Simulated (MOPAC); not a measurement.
# PM6-DH2X run of [WClO3]− (SMILES [O]=[W-](=[O])(=[O])[Cl])

What is the vertical singlet–triplet gap of [WClO3]− at PM6-DH2X? 

Program for the calculation: MOPAC 23.2.5.

7 further runs of the same task are left out: 4 that didn't finish, 3 set aside as unsound or not needed.

**1. The system as given**

[WClO3]−: 5 atoms, total charge -1, spin state singlet. SMILES: `[O]=[W-](=[O])(=[O])[Cl]`. The shape comes from GFN2-xTB, which is rough for such elements, and wasn't checked as a minimum.

Bond lengths: W1–O2 1.705 Å, W1–O3 1.705 Å, W1–O4 1.705 Å, W1–Cl5 2.270 Å. Angles: O2–W1–O3 113.9°, O2–W1–O4 113.9°, O2–W1–Cl5 104.7°, O3–W1–O4 113.8°, O3–W1–Cl5 104.5°, O4–W1–Cl5 104.7°.

**2. The charge distribution at PM6-DH2X**

The input, mol.xyz:

```xyz
5

W      0.091580     0.159630     0.067130
O      0.032220     0.018350     1.765110
O      1.664480     0.042420    -0.579790
O     -0.810700     1.468510    -0.548360
Cl    -0.977580    -1.688910    -0.704090
```

The input, job.mop:

```
PM6-DH2X BONDS SUPER LOCALIZE 1SCF CHARGE=-1 PRTINT AUX(PRECISION=9) THREADS=1
mol.xyz

W   0.09158 1  0.15963 1  0.06713 1
O   0.03222 1  0.01835 1  1.76511 1
O   1.66448 1  0.04242 1 -0.57979 1
O  -0.81070 1  1.46851 1 -0.54836 1
Cl -0.97758 1 -1.68891 1 -0.70409 1
```

Started as:

```bash
$ obabel mol.xyz -omop -xk "PM6-DH2X BONDS SUPER LOCALIZE 1SCF CHARGE=-1 PRTINT AUX(PRECISION=9) THREADS=1" -O job.mop
$ mopac job.mop
```

job.out:

```text
MOPAC v23.2.5
PM6-DH2X CALCULATION RESULTS
[...]
           Empirical Formula: O3 W Cl  =     5 atoms
      MOLECULAR POINT GROUP   :   C3v
[...]
          *                 WARNING                   *
          *                                           *
[...]
          *              END OF WARNING               *
          *                                           *
[...]
     SCF FIELD WAS ACHIEVED
[...]
          FINAL HEAT OF FORMATION =       -192.68354 KCAL/MOL =    -806.18794 KJ/MOL
          COSMO AREA              =        116.41 SQUARE ANGSTROMS
          COSMO VOLUME            =        106.42 CUBIC ANGSTROMS
          IONIZATION POTENTIAL    =          4.921996 EV
          HOMO LUMO ENERGIES (EV) =         -4.922  5.367
          NO. OF FILLED LEVELS    =         16
          MOLECULAR WEIGHT        =        267.3012         POINT GROUP:  C3v
[...]
                             CARTESIAN COORDINATES
   1    W        0.091580000     0.159630000     0.067130000
   2    O        0.032220000     0.018350000     1.765110000
   3    O        1.664480000     0.042420000    -0.579790000
   4    O       -0.810700000     1.468510000    -0.548360000
   5   Cl       -0.977580000    -1.688910000    -0.704090000
[...]
              NET ATOMIC CHARGES AND DIPOLE CONTRIBUTIONS
  ATOM NO.   TYPE          CHARGE      No. of ELECS.   s-Pop       p-Pop       d-Pop
    1          W           0.519482        5.4805     0.93690     1.46793     3.07569
    2          O          -0.455915        6.4559     1.64000     4.81592
    3          O          -0.455809        6.4558     1.63997     4.81583
    4          O          -0.455819        6.4558     1.63993     4.81588
    5         Cl          -0.151938        7.1519     1.98739     5.16192     0.00263
 DIPOLE           X         Y         Z       TOTAL
 POINT-CHG.    -1.063    -1.826    -0.758     2.245
 HYBRID         0.230     0.400     0.167     0.491
 SUM           -0.833    -1.427    -0.590     1.754
[...]
 * JOB ENDED NORMALLY *
[...]
```

It took 0.04 s on 1 thread of AMD EPYC 9R14 (Zen 4), shared host.

Atomic charges (e):

```
atom  program's own
  W1         +0.519
  O2         -0.456
  O3         -0.456
  O4         -0.456
 Cl5         -0.152
```

**3. The triplet**

mol.xyz: that of step 2 with these lines changed.

```diff
@@ -1,3 +1,3 @@
 5
-
+job ClO3W
 W      0.091580     0.159630     0.067130
```

The input, calc.mop:

```
PM6-DH2X CHARGE=-1 LOCALIZE BONDS SUPER TRIPLET 1SCF PRTINT OPEN(2,2) THREADS=1 AUX(PRECISION=6)
job ClO3W

W   0.09158 1  0.15963 1  0.06713 1
O   0.03222 1  0.01835 1  1.76511 1
O   1.66448 1  0.04242 1 -0.57979 1
O  -0.81070 1  1.46851 1 -0.54836 1
Cl -0.97758 1 -1.68891 1 -0.70409 1
```

Started as:

```bash
$ obabel mol.xyz -omop -xk "PM6-DH2X CHARGE=-1 LOCALIZE BONDS SUPER TRIPLET 1SCF PRTINT OPEN(2,2) THREADS=1 AUX(PRECISION=6)" -O calc.mop
$ mopac calc.mop
```

calc.out:

```text
MOPAC v23.2.5
PM6-DH2X CALCULATION RESULTS
[...]
           Empirical Formula: O3 W Cl  =     5 atoms
      MOLECULAR POINT GROUP   :   C3v
[...]
          *                 WARNING                   *
          *                                           *
[...]
          *              END OF WARNING               *
          *                                           *
[...]
     SCF FIELD WAS ACHIEVED
[...]
          FINAL HEAT OF FORMATION =        -81.50321 KCAL/MOL =    -341.00943 KJ/MOL
          COSMO AREA              =        116.41 SQUARE ANGSTROMS
          COSMO VOLUME            =        106.42 CUBIC ANGSTROMS
          NO. OF FILLED LEVELS    =         15
[...]
                             CARTESIAN COORDINATES
   1    W        0.091580000     0.159630000     0.067130000
   2    O        0.032220000     0.018350000     1.765110000
   3    O        1.664480000     0.042420000    -0.579790000
   4    O       -0.810700000     1.468510000    -0.548360000
   5   Cl       -0.977580000    -1.688910000    -0.704090000
[...]
              NET ATOMIC CHARGES AND DIPOLE CONTRIBUTIONS
  ATOM NO.   TYPE          CHARGE      No. of ELECS.   s-Pop       p-Pop       d-Pop
    1          W           0.240312        5.7597     0.94540     2.00797     2.80632
    2          O          -0.362136        6.3621     1.67285     4.68929
    3          O          -0.410279        6.4103     1.66692     4.74336
    4          O          -0.412521        6.4125     1.66666     4.74587
    5         Cl          -0.055375        7.0554     1.98651     5.06620     0.00266
 DIPOLE           X         Y         Z       TOTAL
 POINT-CHG.    -1.430    -2.501    -0.620     2.946
 HYBRID         0.672     1.174     0.353     1.398
 SUM           -0.757    -1.327    -0.267     1.551
[...]
 * JOB ENDED NORMALLY *
[...]
```

It took 0.14 s on 1 thread of AMD EPYC 9R14 (Zen 4), shared host.

Atomic charges (e):

```
atom  program's own
  W1         +0.240
  O2         -0.362
  O3         -0.410
  O4         -0.413
 Cl5         -0.055
```

**4. What came out**

At PM6-DH2X:

```
                                        quantity            value
                            singlet: HOMO energy         -4.92 eV
                            singlet: LUMO energy          5.37 eV
                          singlet: HOMO–LUMO gap         10.29 eV
                      singlet: heat of formation  -192.7 kcal/mol
                      triplet: heat of formation   -81.5 kcal/mol
vertical energy of the triplet above the singlet         4.821 eV
```

At this shape the triplet lies 4.82 eV (465 kJ/mol) above the singlet. 
